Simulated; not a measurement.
# AlHg6: a trial structure relaxed

Where does this trial cell of AlHg6 go when cell and atoms are let free?

Method: DFT PBE, scalar-relativistic, plane waves, PAW.

2 further runs of the same task are left out: 2 that didn't finish.

## 1. The system as given

Symmetry: Pm-3m, No. 221, cubic system. Conventional cell: a = 5.542 Å, b = 5.542 Å, c = 5.542 Å, α = 90.00°, β = 90.00°, γ = 90.00°. Al (site symmetry m-3m) is surrounded by 24 Hg at 4.08 Å. Around Hg (site symmetry 4mm) lie 5 Hg at 2.26 to 2.32 Å.

As a file:

```cif
data_structure
_symmetry_space_group_name_H-M 'P 1'
_symmetry_Int_Tables_number 1
_cell_length_a 5.5423
_cell_length_b 5.5423
_cell_length_c 5.5423
_cell_angle_alpha 90.000
_cell_angle_beta 90.000
_cell_angle_gamma 90.000
_cell_volume 170.25
loop_
_atom_site_label
_atom_site_type_symbol
_atom_site_fract_x
_atom_site_fract_y
_atom_site_fract_z
_atom_site_occupancy
Al1 Al 0.00000 0.00000 0.00000 1
Hg1 Hg 0.20430 0.50000 0.50000 1
Hg2 Hg 0.50000 0.20430 0.50000 1
Hg3 Hg 0.79570 0.50000 0.50000 1
Hg4 Hg 0.50000 0.79570 0.50000 1
Hg5 Hg 0.50000 0.50000 0.20430 1
Hg6 Hg 0.50000 0.50000 0.79570 1
```

A structure generator made this guess: species swapped into a database cell of EuB6 (Pm-3m, No. 221), with Al on the Eu sites and Hg on the B sites. Lengths come from tabulated atomic sizes and are only a guess.

## 2. A first look at the guess

The input, input.yaml:

```yaml
crystal:
  lattice:
    - [5.54232619, 0.0, 0.0]
    - [0.0, 5.54232619, 0.0]
    - [0.0, 0.0, 5.54232619]
  atoms:
    - { symbol: Al, position: [0.0, 0.0, 0.0] }
    - { symbol: Hg, position: [0.2043, 0.5, 0.5] }
    - { symbol: Hg, position: [0.5, 0.2043, 0.5] }
    - { symbol: Hg, position: [0.7957, 0.5, 0.5] }
    - { symbol: Hg, position: [0.5, 0.7957, 0.5] }
    - { symbol: Hg, position: [0.5, 0.5, 0.2043] }
    - { symbol: Hg, position: [0.5, 0.5, 0.7957] }
basis:
  ecutwfc: 420
kpoints:
  mp_grid: { grid: [4, 4, 4] }
hamiltonian:
  xc: pbe
scf:
  occupations: { method: gaussian, width: 0.1 }
  lower_state_search: "off"
output:
  forces: true
  stress: true
  eigenvalues: true
```

On the command line:

```console
$ dft run input.yaml --threads 1 --pin off --max-ram 2560MiB --backend cpu --events-out ev --progress --plain --runs-dir out
```

The log of the run (excerpt; [...] marks lines left out):

```text
Warning: RAYON_NUM_THREADS=1 ignored (pool sized by the plan → 1); use --threads N
[...]
Pseudopotentials: kind: paw
Pseudopotential: Al, paw, valence charge 3, recommended cutoff 420 eV (normal), Al.paw
Pseudopotential: Hg, paw, valence charge 20, recommended cutoff 420 eV (normal), Hg.paw
Functional definition: PBE
[...]
Crystal: 7 atoms, lattice volume = 170.246 Å³
Basis set: ecut = 420 eV, 3287 PW (Γ), exchange–correlation on 80×80×80 points (8 copies of the dense FFT grid, shifted against one another)
Bands: 74, of which v1, the nominal top of the filled ones, is band 62 counted from 1 (61 counted from 0)
Symmetry: 48 space group operations
Space group: Pm-3m (ITA 221), of the structure as read, at distance tolerance 5.5e-5 Å
[...]
Free energy (F): -83390.854659 eV
[...]
E sigma→0 (E₀):  -83390.844137 eV
Entropy (-TS):   -0.021044 eV (-3.006 meV/atom)
Fermi energy:    13.546944 eV
[...]
--- Forces (eV/Å), atoms counted from 1 ---
  atom   1  Al    -0.00000000     0.00000000    -0.00000000
  atom   2  Hg   -13.90940546    -0.00000000    -0.00000000
  atom   3  Hg     0.00000000   -13.90940546     0.00000000
  atom   4  Hg    13.90940546     0.00000000     0.00000000
  atom   5  Hg    -0.00000000    13.90940546     0.00000000
  atom   6  Hg    -0.00000000     0.00000000   -13.90940546
  atom   7  Hg    -0.00000000     0.00000000    13.90940546
[...]
--- Stress (GPa, compression-positive) ---
       85.632120      -0.000000       0.000000
        0.000000      85.632120       0.000000
       -0.000000       0.000000      85.632120
  P = ⅓ Tr σ = 85.6321 GPa (856.321 kbar)
--- Band table (eV; the first three rows and the last of 10) ---
[...]
```

Run time: 15 s. Hardware: 1 thread of Arm Neoverse N1, shared host; peak memory 0.42 GiB.

The probe gives pressure 85.6 GPa, largest force 13.91 eV/Å, gap on this mesh none (metal). A guess like this is first relaxed loosely on the coarse mesh.

(Part 1 of 3 ends here.)
